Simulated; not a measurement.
# RhS2: the cost of one run

Computed with an electronic-structure code (DFT PBE, scalar-relativistic, plane waves, PAW, unless a step's input says otherwise).

### Step 1. Starting point

Symmetry: Pa-3, No. 205, cubic system. The conventional cell has a = 5.570 Å, b = 5.570 Å, c = 5.570 Å, α = 90.00°, β = 90.00°, γ = 90.00°. Rh (site symmetry -3) is surrounded by 6 S at 2.33 Å. Around S (site symmetry 3) lie 1 S at 2.24 Å and 3 Rh at 2.33 Å.

Coordinates:

```
Rh S
1.0
     5.57000    0.00000    0.00000
     0.00000    5.57000    0.00000
     0.00000    0.00000    5.57000
Rh S
4 8
Cartesian
  0.0000 0.0000 0.0000
  2.7850 0.0000 2.7850
  2.7850 2.7850 0.0000
  0.0000 2.7850 2.7850
  2.1389 2.1389 2.1389
  0.6461 3.4311 4.9239
  4.9239 0.6461 3.4311
  3.4311 4.9239 0.6461
  3.4311 3.4311 3.4311
  4.9239 2.1389 0.6461
  0.6461 4.9239 2.1389
  2.1389 0.6461 4.9239
```

(A quick probe on a coarse mesh, which set the mesh and smearing, is not shown.)

### Step 3. Coarse relaxation

The input, input.yaml:

```yaml
crystal:
  lattice:
    - [5.57, 0.0, 0.0]
    - [0.0, 5.57, 0.0]
    - [0.0, 0.0, 5.57]
  atoms:
    - { symbol: Rh, position: [0.0, 0.0, 0.0] }
    - { symbol: Rh, position: [0.5, 0.0, 0.5] }
    - { symbol: Rh, position: [0.5, 0.5, 0.0] }
    - { symbol: Rh, position: [0.0, 0.5, 0.5] }
    - { symbol: S, position: [0.384, 0.384, 0.384] }
    - { symbol: S, position: [0.116, 0.616, 0.884] }
    - { symbol: S, position: [0.884, 0.116, 0.616] }
    - { symbol: S, position: [0.616, 0.884, 0.116] }
    - { symbol: S, position: [0.616, 0.616, 0.616] }
    - { symbol: S, position: [0.884, 0.384, 0.116] }
    - { symbol: S, position: [0.116, 0.884, 0.384] }
    - { symbol: S, position: [0.384, 0.116, 0.884] }
basis:
  ecutwfc: 420
kpoints:
  mp_grid: { grid: [4, 4, 4] }
hamiltonian:
  xc: pbe
scf:
  occupations: { method: gaussian, width: 0.1 }
  lower_state_search: "off"
output:
  forces: true
  stress: true
  eigenvalues: true
relax:
  adjacent_minimum: "off"
  f_tol: 0.04
  max_steps: 70
  cell: { stress_tol: 0.4 }
```

Run with:

```sh
> dft run input.yaml --threads 1 --pin off --max-ram 2560MiB --backend cpu --events-out ev --progress --plain --runs-dir out
```

What time and memory should one allow on 1 thread of Arm Neoverse V2, shared host?

About 43 s, with a peak of 0.46 GiB.
